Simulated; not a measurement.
**SiSn2: how the settings move a single-point run**

How sensitive is a single-point run of SiSn2 to its settings? A reference run comes first, then two runs with altered input. The cell is built on a prototype (ordering on diamond) and needn't be the phase found in nature.

Computed with an electronic-structure code (reference: DFT, HSE06, plane waves, PAW, unless a step's input says otherwise).

1 further run of the same task is left out (it didn't finish).

### 1 Starting point

Symmetry: P-3m1, No. 164, trigonal system. Conventional cell: a = 4.377 Å, b = 4.377 Å, c = 10.831 Å, α = 90.00°, β = 90.00°, γ = 120.00°. Around Si (site symmetry 3m) lie 1 Sn at 2.60 Å and 3 Si at 2.60 Å. Sn (site symmetry 3m) is surrounded by 1 Si at 2.60 Å and 3 Sn at 2.76 Å. Sn (site symmetry 3m) has 4 Sn at 2.76 to 2.81 Å as nearest neighbours.

As a file:

```
Si Sn
1.0
     4.37700    0.00000    0.00000
    -2.18850    3.79060    0.00000
     0.00000    0.00000   10.83084
Si Sn
2 4
Direct
  0.66667 0.33333 0.52873
  0.33333 0.66667 0.47127
  0.33333 0.66667 0.23111
  0.00000 0.00000 0.87049
  0.00000 0.00000 0.12951
  0.66667 0.33333 0.76889
```

### 2 Baseline

File input.yaml:

```yaml
crystal:
  lattice:
    - [4.3770036184, 0.0, 0.0]
    - [-2.1885018092, 3.790596326, 0.0]
    - [0.0, 0.0, 10.830835141]
  atoms:
    - { symbol: Si, position: [0.6666666667, 0.3333333333, 0.5287291198] }
    - { symbol: Sn, position: [0.3333333333, 0.6666666667, 0.2311148551] }
    - { symbol: Sn, position: [0.0, 0.0, 0.8704914689] }
    - { symbol: Si, position: [0.3333333333, 0.6666666667, 0.4712708802] }
    - { symbol: Sn, position: [0.0, 0.0, 0.1295085311] }
    - { symbol: Sn, position: [0.6666666667, 0.3333333333, 0.7688851449] }
kpoints:
  mp_grid: { grid: [6, 6, 2] }
hamiltonian:
  xc: hse06
scf:
  occupations: { method: fermi_dirac, width: 0.02 }
  n_extra_bands: 5
output:
  forces: true
  stress: true
  eigenvalues: true
```

The run is started by

```console
> dft run input.yaml --threads 4 --pin off --max-ram 4608MiB --backend cpu --events-out ev --progress --plain --runs-dir out
```

What it wrote, shortened:

```text
Warning: output.stress: scf.convergence.dr2_threshold = 1e-7 eV (the SCF's general default) is looser than the 6e-10 eV advised for a printed stress (1e-10 eV for each atom of the cell: 6). What an SCF threshold leaves in a stress goes as its square root, and in the free energy as the [...]
Warning: output.stress: scf.exx.energy_threshold = 1e-6 eV is looser than the 6e-8 eV advised for a stress under a hybrid functional (1e-8 eV for each atom of the cell: 6). Every SCF of the exchange loop can meet its threshold on dr2 while the loop round them stops early: no threshold on [...]
Warning: RAYON_NUM_THREADS=4 ignored (pool sized by the plan → 4); use --threads N
scf.n_extra_bands = 5 over 32 filled bands (N_el = 64.0): the run solves 37 bands
[...]
Pseudopotentials: kind: paw
Pseudopotential: Si, paw, valence charge 4, recommended cutoff 420 eV (normal), Si.paw
Pseudopotential: Sn, paw, valence charge 14, recommended cutoff 420 eV (normal), Sn.paw
Functional definition: HSE06
[...]
Crystal: 6 atoms, lattice volume = 179.699 Å³
Basis set: ecut = 420 eV, 3559 PW (Γ), exchange–correlation on 60×60×150 points (8 copies of the dense FFT grid, shifted against one another)
Bands: 37, of which v1, the nominal top of the filled ones, is band 32 counted from 1 (31 counted from 0)
Symmetry: 12 space group operations
Space group: P-3m1 (ITA 164), of the structure as read, at distance tolerance 5.6e-5 Å
k-points: 14 of 72
[...]
SCF iter   1: F=—  HF=-25367.183396 eV  |F-HF|=—  |Δ(HF+E_count)|=         —  Δρ=1.96e-3  dr2=8.37e-2  ethr=1.77e-3  ⟨swp⟩=12.9  Hψ=2571  notcnv=1
[...]
Frozen-core exchange: fock
[...]
SCF 2 stopped early in 8 iterations: F = -25384.731257 eV  dr2 = 7.09e-6
[...]
hybrid outer 1: dexx = +2.469e-2 eV, tail = 1.11e-4 eV
[...]
Frozen-core exchange: fock
[...]
SCF iter   7: F=-25384.730820 eV  HF=-25384.730820 eV  |F-HF|=5.46e-10  |Δ(HF+E_count)|=   6.66e-9  Δρ=3.47e-7  dr2=6.99e-10  ethr=1.00e-12  ⟨swp⟩=5.1  Hψ=1682  notcnv=0
[...]
hybrid outer 2: dexx = +1.598e-6 eV, tail = 4.50e-8 eV, Δε = 2.26e-3 eV (about 7.06e-5 eV left of the loop's levels), ΔF = 2.91e-3 eV/Å (tail 7.00e-4)
hybrid SCF converged: 2 outer / 15 inner (+12 warm-up), last move |dexx| = 1.60e-6 eV, tail = 4.50e-8 eV
Stability not checked: this state was not tested for a lower state beside it, because the functional holds exact exchange (a hybrid, or Hartree-Fock), whose exchange loop this test does not read (fock_operator; see scf.lower_state_search)
Free energy (F): -25384.730819 eV
Frozen-core exchange: fock
[...]
E sigma→0 (E₀):  -25384.730801 eV
Entropy (-TS):   -0.000036 eV (-0.006 meV/atom)
Fermi energy:    7.338129 eV
[...]
--- Forces (eV/Å), atoms counted from 1 ---
  atom   1  Si    -0.00000000     0.00000000     0.03161006
  atom   2  Sn     0.00000000     0.00000000    -0.03785661
  atom   3  Sn     0.00000000     0.00000000    -0.03264701
  atom   4  Si     0.00000000    -0.00000000    -0.03161006
  atom   5  Sn     0.00000000    -0.00000000     0.03264701
  atom   6  Sn     0.00000000    -0.00000000     0.03785661
[...]
--- Stress (GPa, compression-positive) ---
       -0.288112       0.000000       0.000000
       -0.000000      -0.288112       0.000000
        0.000000       0.000000      -0.338271
  P = ⅓ Tr σ = -0.3048 GPa (-3.048 kbar)
--- Band table (eV; the first three rows and the last of 14) ---
[...]
```

Run time: 1.7 min. Hardware: 4 threads of Arm Neoverse N1, shared host; peak memory 3.3 GiB.

### 3 Variant: exchange pbe, correlation pbe, coeff 0.35, omega 0.2078

Changes to input.yaml since step 2:

```diff
@@ -15,3 +15,6 @@
 hamiltonian:
-  xc: hse06
+  xc:
+    exchange: pbe
+    correlation: pbe
+    exx: { coeff: 0.35, omega: 0.2078 }
 scf:
```

The run is started by

```console
> dft run input.yaml --threads 4 --pin off --max-ram 4608MiB --backend cpu --events-out ev --progress --plain --runs-dir out
```

What it wrote, shortened:

```text
Warning: output.stress: scf.convergence.dr2_threshold = 1e-7 eV (the SCF's general default) is looser than the 6e-10 eV advised for a printed stress (1e-10 eV for each atom of the cell: 6). What an SCF threshold leaves in a stress goes as its square root, and in the free energy as the [...]
Warning: output.stress: scf.exx.energy_threshold = 1e-6 eV is looser than the 6e-8 eV advised for a stress under a hybrid functional (1e-8 eV for each atom of the cell: 6). Every SCF of the exchange loop can meet its threshold on dr2 while the loop round them stops early: no threshold on [...]
Warning: RAYON_NUM_THREADS=4 ignored (pool sized by the plan → 4); use --threads N
scf.n_extra_bands = 5 over 32 filled bands (N_el = 64.0): the run solves 37 bands
[...]
[... 3 set-up lines as earlier in the session ...]
Functional definition: unnamed
[...]
Crystal: 6 atoms, lattice volume = 179.699 Å³
Basis set: ecut = 420 eV, 3559 PW (Γ), exchange–correlation on 60×60×150 points (8 copies of the dense FFT grid, shifted against one another)
[...]
hybrid outer 3: dexx = +2.087e-8 eV, tail = 8.61e-10 eV, Δε = 9.24e-5 eV (about 6.03e-6 eV left of the loop's levels), ΔF = 4.98e-4 eV/Å (tail 1.34e-4)
hybrid SCF converged: 3 outer / 20 inner (+12 warm-up), last move |dexx| = 2.09e-8 eV, tail = 8.61e-10 eV
Stability not checked: this state was not tested for a lower state beside it, because the functional holds exact exchange (a hybrid, or Hartree-Fock), whose exchange loop this test does not read (fock_operator; see scf.lower_state_search)
Free energy (F): -25391.842748 eV
Frozen-core exchange: fock
[...]
E sigma→0 (E₀):  -25391.842746 eV
Entropy (-TS):   -0.000004 eV (-0.001 meV/atom)
Fermi energy:    7.285757 eV
[...]
--- Forces (eV/Å), atoms counted from 1 ---
  atom   1  Si     0.00000000     0.00000000     0.07247597
  atom   2  Sn    -0.00000000     0.00000000    -0.07435678
  atom   3  Sn     0.00000000     0.00000000    -0.05419975
  atom   4  Si     0.00000000    -0.00000000    -0.07247597
  atom   5  Sn     0.00000000    -0.00000000     0.05419975
  atom   6  Sn    -0.00000000    -0.00000000     0.07435678
[...]
--- Stress (GPa, compression-positive) ---
       -0.976494      -0.000000       0.000000
        0.000000      -0.976494       0.000000
        0.000000       0.000000      -1.068787
  P = ⅓ Tr σ = -1.0073 GPa (-10.073 kbar)
--- Band table (eV; the first three rows and the last of 14) ---
[...]
```

Run time: 2 min. Hardware: 4 threads of Arm Neoverse N1, shared host; peak memory 3.3 GiB.

A change of functional puts the total energy on another scale; the pressure goes from -0.3 to -1.0 GPa and the largest force goes from 0.04 to 0.07 eV/Å. At this fixed cell a lower pressure means that this functional prefers a smaller volume than the reference.

### 4 Variant: exchange pbe, correlation pbe, coeff 0.5, omega 0.3

Changes to input.yaml since step 2:

```diff
@@ -15,3 +15,3 @@
 hamiltonian:
-  xc: hse06
+  xc: { exchange: pbe, correlation: pbe, exx: { coeff: 0.5, omega: 0.3 } }
 scf:
```

The run is started by

```console
> dft run input.yaml --threads 4 --pin off --max-ram 4608MiB --backend cpu --events-out ev --progress --plain --runs-dir out
```

What it wrote, shortened:

```text
Warning: output.stress: scf.convergence.dr2_threshold = 1e-7 eV (the SCF's general default) is looser than the 6e-10 eV advised for a printed stress (1e-10 eV for each atom of the cell: 6). What an SCF threshold leaves in a stress goes as its square root, and in the free energy as the [...]
Warning: output.stress: scf.exx.energy_threshold = 1e-6 eV is looser than the 6e-8 eV advised for a stress under a hybrid functional (1e-8 eV for each atom of the cell: 6). Every SCF of the exchange loop can meet its threshold on dr2 while the loop round them stops early: no threshold on [...]
Warning: RAYON_NUM_THREADS=4 ignored (pool sized by the plan → 4); use --threads N
scf.n_extra_bands = 5 over 32 filled bands (N_el = 64.0): the run solves 37 bands
[...]
[... 4 set-up lines as earlier in the session ...]
[...]
Crystal: 6 atoms, lattice volume = 179.699 Å³
Basis set: ecut = 420 eV, 3559 PW (Γ), exchange–correlation on 60×60×150 points (8 copies of the dense FFT grid, shifted against one another)
[...]
hybrid outer 3: dexx = +2.470e-7 eV, tail = 1.55e-8 eV, Δε = 1.80e-4 eV (about 1.66e-5 eV left of the loop's levels), ΔF = 1.23e-3 eV/Å (tail 4.61e-4)
hybrid SCF converged: 3 outer / 22 inner (+12 warm-up), last move |dexx| = 2.47e-7 eV, tail = 1.55e-8 eV
Stability not checked: this state was not tested for a lower state beside it, because the functional holds exact exchange (a hybrid, or Hartree-Fock), whose exchange loop this test does not read (fock_operator; see scf.lower_state_search)
Free energy (F): -25402.360203 eV
Frozen-core exchange: fock
[...]
E sigma→0 (E₀):  -25402.360200 eV
Entropy (-TS):   -0.000005 eV (-0.001 meV/atom)
Fermi energy:    7.243636 eV
[...]
--- Forces (eV/Å), atoms counted from 1 ---
  atom   1  Si     0.00000000     0.00000000     0.10720146
  atom   2  Sn     0.00000000     0.00000000    -0.10356127
  atom   3  Sn     0.00000000     0.00000000    -0.07263555
  atom   4  Si     0.00000000    -0.00000000    -0.10720146
  atom   5  Sn    -0.00000000    -0.00000000     0.07263555
  atom   6  Sn     0.00000000    -0.00000000     0.10356127
[...]
--- Stress (GPa, compression-positive) ---
       -1.474973       0.000000       0.000000
        0.000000      -1.474973       0.000000
        0.000000       0.000000      -1.604866
  P = ⅓ Tr σ = -1.5183 GPa (-15.183 kbar)
--- Band table (eV; the first three rows and the last of 14) ---
[...]
```

Run time: 2.2 min. Hardware: 4 threads of Arm Neoverse N1, shared host; peak memory 3.3 GiB.

Total energies don't compare across a change of functional; the pressure goes from -0.3 to -1.5 GPa and the largest force goes from 0.04 to 0.11 eV/Å. At this fixed cell a lower pressure means that this functional prefers a smaller volume than the reference.

### 5 All runs together

| run | ending | energy change | pressure (GPa) | gap (eV) | force (eV/Å) | cycles | time |
| --- | --- | --- | --- | --- | --- | --- | --- |
| reference | converged | - | -0.3 | 0.00 | 0.04 | 27 | 1.7 min |
| 1: exchange pbe, correlation pbe, coeff 0.35, omega 0.2078 | converged | not comparable | -1.0 | 0.00 | 0.07 | 32 | 2 min |
| 2: exchange pbe, correlation pbe, coeff 0.5, omega 0.3 | converged | not comparable | -1.5 | 0.00 | 0.11 | 34 | 2.2 min |

Residual by cycle in the longest SCF loop of each run; runs are numbered as in the table. The quantity is the density residual dr2, in eV.

| cycle | reference | run 1 | run 2 |
| --- | --- | --- | --- |
| 1 | 0.0837 | 0.0878 | 0.0934 |
| 2 | 0.77 | 0.827 | 0.901 |
| 3 | 0.00286 | 0.00307 | 0.00335 |
| 4 | 4.1e-4 | 3.8e-4 | 3.5e-4 |
| 5 | 2.1e-4 | 2.2e-4 | 2.3e-4 |
| 6 | 1.9e-5 | 2.3e-5 | 3.2e-5 |
| 7 | 2.7e-6 | 2.3e-6 | 2.5e-6 |
| 8 | 5.0e-7 | 4.3e-7 | 3.8e-7 |
| 9 | 1.9e-7 | 1.1e-7 | 1.8e-7 |
| 10 | 3.4e-8 | 2.8e-8 | 4.8e-8 |
| 11 | 3.3e-9 | 2.3e-9 | 3.9e-9 |
| 12 | 5.7e-10 | 3.7e-10 | 7.7e-10 |

**Reading.** The totals of these runs aren't set against each other here.
